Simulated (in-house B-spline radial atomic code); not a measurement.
# Ts⁴⁺: binding energies from hole states, part 2 of 2

Aim: binding energies of the shells of Ts⁴⁺, from runs with electrons taken out, set against the orbital energies of the parent.

Calculated with an in-house B-spline radial atomic code; Dirac-Coulomb Hartree-Fock. Aim: binding energies of the shells of Ts⁴⁺, from runs with electrons taken out, set against the orbital energies of the parent.

## Step 8: The 5f7/2 hole

Settings, as recorded:

```ini
Z = 117
electrons = 112.0
configuration = 1s2 2s2 2p6 3s2 3p6 3d10 4s2 4p6 4d10 4f14 5s2 5p6 5d10 5f-6 5f+7 6s2 6p6 6d10 7s2 7p1
hamiltonian = dirac
method = hf
spin_polarised = False
nucleus = fermi
rms_radius = 6.128898200322215
mass_number = 294
atomic_mass = 294.21084
speed_of_light = 137.035999084
```

From the record:

```text
status: converged
scf [iteration, energy, orbital gradient]:
  - [1, -53459.4642889, 4.98]
  - [2, -53480.0291152, 0.347]
  - [3, -53481.9513314, 0.157]
  - [4, -53482.146804, 0.0671]
  - [5, -53482.1739427, 0.0146]
  - [6, -53482.1761237, 0.00208]
  - [7, -53482.1761859, 0.000797]
  - [8, -53482.1762002, 6.55e-05]
  - [9, -53482.1762003, 2.64e-06]
  - [10, -53482.1762003, 3.01e-07]
energy [hartree]: {"total": -53482.1762003, "kinetic": 80620.1276257, "nuclear": -151802.041143, "coulomb": 18432.5780317, "exact_exchange": -732.840714868}
breit [hartree]: {"gaunt": 106.028, "retardation": -10.5248, "frequency_dependence": -3.082205}
qed [hartree]: {"uehling": -43.6706, "wichmann_kroll": 2.812951}
recoil [hartree]: 0.04428601
orbitals [hartree, bohr; first row names the columns]:
  - ["name", "occ", "eps", "<r>"]
  - ["1s1/2", 2.0, -7990.361, 0.0089872]
  - ["2s1/2", 2.0, -1672.0882, 0.036795]
  - ["2p1/2", 2.0, -1634.2244, 0.028065]
  - ["2p3/2", 4.0, -1118.56, 0.042393]
  - ["3s1/2", 2.0, -459.32969, 0.098375]
  - ["3p1/2", 2.0, -439.87692, 0.090415]
  - ["3p3/2", 4.0, -313.40961, 0.11588]
  - ["3d3/2", 4.0, -282.17203, 0.098633]
  - ["3d5/2", 6.0, -261.98929, 0.10535]
  - ["4s1/2", 2.0, -138.57127, 0.21136]
  - ["4p1/2", 2.0, -128.71808, 0.20633]
  - ["4p3/2", 4.0, -91.833873, 0.25143]
  - ["4d3/2", 4.0, -76.329257, 0.24249]
  - ["4d5/2", 6.0, -70.659331, 0.25414]
  - ["4f5/2", 6.0, -50.421989, 0.23308]
  - ["4f7/2", 8.0, -48.730896, 0.23874]
  - ["5s1/2", 2.0, -40.595205, 0.41682]
  - ["5p1/2", 2.0, -35.98358, 0.42158]
  - ["5p3/2", 4.0, -25.095626, 0.50593]
  - ["5d3/2", 4.0, -18.261474, 0.5294]
  - ["5d5/2", 6.0, -16.67597, 0.55318]
  - ["5f5/2", 6.0, -8.3453511, 0.61436]
  - ["5f7/2", 7.0, -7.9759545, 0.62778]
  - ["6s1/2", 2.0, -10.667975, 0.82509]
  - ["6p1/2", 2.0, -8.7975691, 0.86694]
  - ["6p3/2", 4.0, -6.0796424, 1.0668]
  - ["6d3/2", 4.0, -3.6356397, 1.2431]
  - ["6d5/2", 6.0, -3.3742783, 1.3137]
  - ["7s1/2", 2.0, -2.9648997, 1.7322]
  - ["7p1/2", 0.33333, -2.4421968, 1.911]
  - ["7p3/2", 0.66667, -1.9239874, 2.345]
sum_r [bohr^k]: {"-1": 1298.883, "1": 53.21742, "2": 52.34158}
energy_minus_base [hartree]: 6.81879738
```

It took 3.5 s on 1 thread, shared host.

Radial density 4πr²n(r) and radial functions P(r) = rR(r):

```csv
r (bohr),4πr²n,5f7/2,7p3/2
0.00135,127.8,0.0000,0.0031
0.00213,174.7,0.0000,0.0067
0.00337,214.3,0.0000,0.0142
0.00533,225.4,0.0001,0.0287
0.00844,201.1,0.0004,0.0540
0.0133,183.5,0.0019,0.0889
0.0211,220.7,0.0093,0.1155
0.0334,232.4,0.0405,0.0830
0.0528,201.2,0.1479,-0.0490
0.0836,246.1,0.4172,-0.1548
0.132,177.3,0.7766,0.0274
0.209,193.0,0.6545,0.2021
0.331,90.13,-0.4618,-0.1834
0.524,78.50,-1.4133,-0.1232
0.828,35.42,-0.9799,0.4368
1.31,16.52,-0.2496,-0.0992
2.07,3.565,-0.0214,-0.7889
3.28,0.2308,-0.0004,-0.4521
5.19,0.001929,0.0000,-0.0518
8.21,2.588e-07,0.0000,-0.0006
```

On the record's full grid the radial density has clear maxima near r = 0.0053, 0.027, 0.084, 0.21 bohr.

## Step 9: The 6s hole

Settings, as recorded:

```ini
Z = 117
electrons = 112.0
configuration = 1s2 2s2 2p6 3s2 3p6 3d10 4s2 4p6 4d10 4f14 5s2 5p6 5d10 5f14 6s1 6p6 6d10 7s2 7p1
hamiltonian = dirac
method = hf
spin_polarised = False
nucleus = fermi
rms_radius = 6.128898200322215
mass_number = 294
atomic_mass = 294.21084
speed_of_light = 137.035999084
```

From the record:

```text
status: converged
scf [iteration, energy, orbital gradient]:
  - [1, -53457.040239, 4.97]
  - [2, -53477.3093565, 0.357]
  - [3, -53479.0751559, 0.157]
  - [4, -53479.2629019, 0.0669]
  - [5, -53479.2894641, 0.0138]
  - [6, -53479.2915582, 0.00191]
  - [7, -53479.2916088, 0.000749]
  - [8, -53479.2916217, 6.9e-05]
  - [9, -53479.2916218, 2.83e-06]
  - [10, -53479.2916218, 3.29e-07]
energy [hartree]: {"total": -53479.2916218, "kinetic": 80602.2080088, "nuclear": -151796.501127, "coulomb": 18447.8961381, "exact_exchange": -732.894641145}
breit [hartree]: {"gaunt": 105.9874, "retardation": -10.52001, "frequency_dependence": -3.082566}
qed [hartree]: {"uehling": -43.65063, "wichmann_kroll": 2.811804}
recoil [hartree]: 0.04428553
orbitals [hartree, bohr; first row names the columns]:
  - ["name", "occ", "eps", "<r>"]
  - ["1s1/2", 2.0, -7990.2818, 0.0089872]
  - ["2s1/2", 2.0, -1671.9311, 0.036795]
  - ["2p1/2", 2.0, -1634.0929, 0.028064]
  - ["2p3/2", 4.0, -1118.4003, 0.042392]
  - ["3s1/2", 2.0, -459.11533, 0.098376]
  - ["3p1/2", 2.0, -439.67181, 0.090413]
  - ["3p3/2", 4.0, -313.20608, 0.11588]
  - ["3d3/2", 4.0, -281.9619, 0.09863]
  - ["3d5/2", 6.0, -261.79372, 0.10535]
  - ["4s1/2", 2.0, -138.36192, 0.2114]
  - ["4p1/2", 2.0, -128.51767, 0.20635]
  - ["4p3/2", 4.0, -91.642934, 0.25146]
  - ["4d3/2", 4.0, -76.137607, 0.24251]
  - ["4d5/2", 6.0, -70.474205, 0.2542]
  - ["4f5/2", 6.0, -50.223574, 0.23315]
  - ["4f7/2", 8.0, -48.553525, 0.23854]
  - ["5s1/2", 2.0, -40.41317, 0.41764]
  - ["5p1/2", 2.0, -35.813924, 0.4219]
  - ["5p3/2", 4.0, -24.974396, 0.50618]
  - ["5d3/2", 4.0, -18.123759, 0.53017]
  - ["5d5/2", 6.0, -16.6085, 0.55406]
  - ["5f5/2", 6.0, -8.2336109, 0.61697]
  - ["5f7/2", 8.0, -7.884654, 0.63064]
  - ["6s1/2", 1.0, -10.648823, 0.83256]
  - ["6p1/2", 2.0, -8.6574239, 0.87119]
  - ["6p3/2", 4.0, -6.0026399, 1.074]
  - ["6d3/2", 4.0, -3.6132612, 1.2498]
  - ["6d5/2", 6.0, -3.3624759, 1.3191]
  - ["7s1/2", 2.0, -2.951479, 1.7343]
  - ["7p1/2", 0.33333, -2.4369436, 1.915]
  - ["7p3/2", 0.66667, -1.917816, 2.3513]
sum_r [bohr^k]: {"-1": 1298.835, "1": 53.18406, "2": 52.43318}
energy_minus_base [hartree]: 9.70337591
```

It took 5.5 s on 1 thread, shared host.

## Step 10: Binding energies

This closing draws on all 2 parts.

| hole | ΔSCF (eV) | −ε of the parent (eV) | −ε less ΔSCF (eV) |
| --- | --- | --- | --- |
| 5s | 1065.66 | 1076.78 | 11.12 |
| 5p1/2 | 940.05 | 951.06 | 11.01 |
| 5p3/2 | 647.96 | 656.63 | 8.67 |
| 5d3/2 | 461.92 | 470.11 | 8.19 |
| 5d5/2 | 421.38 | 429.05 | 7.67 |
| 5f5/2 | 194.72 | 201.46 | 6.74 |
| 5f7/2 | 185.55 | 192.05 | 6.50 |
| 6s | 264.04 | 267.73 | 3.69 |

**Reading.** Every ΔSCF value lies below −ε, since the other electrons relax into the hole: by 11.1 eV for 5s and 6.50 eV for 5f7/2. Two partly filled shells share a symmetry and can mix in the average, which may lower the energy, in these hole states: 5p1/2; 5p3/2. Values are for the free ion, measured from the vacuum level.
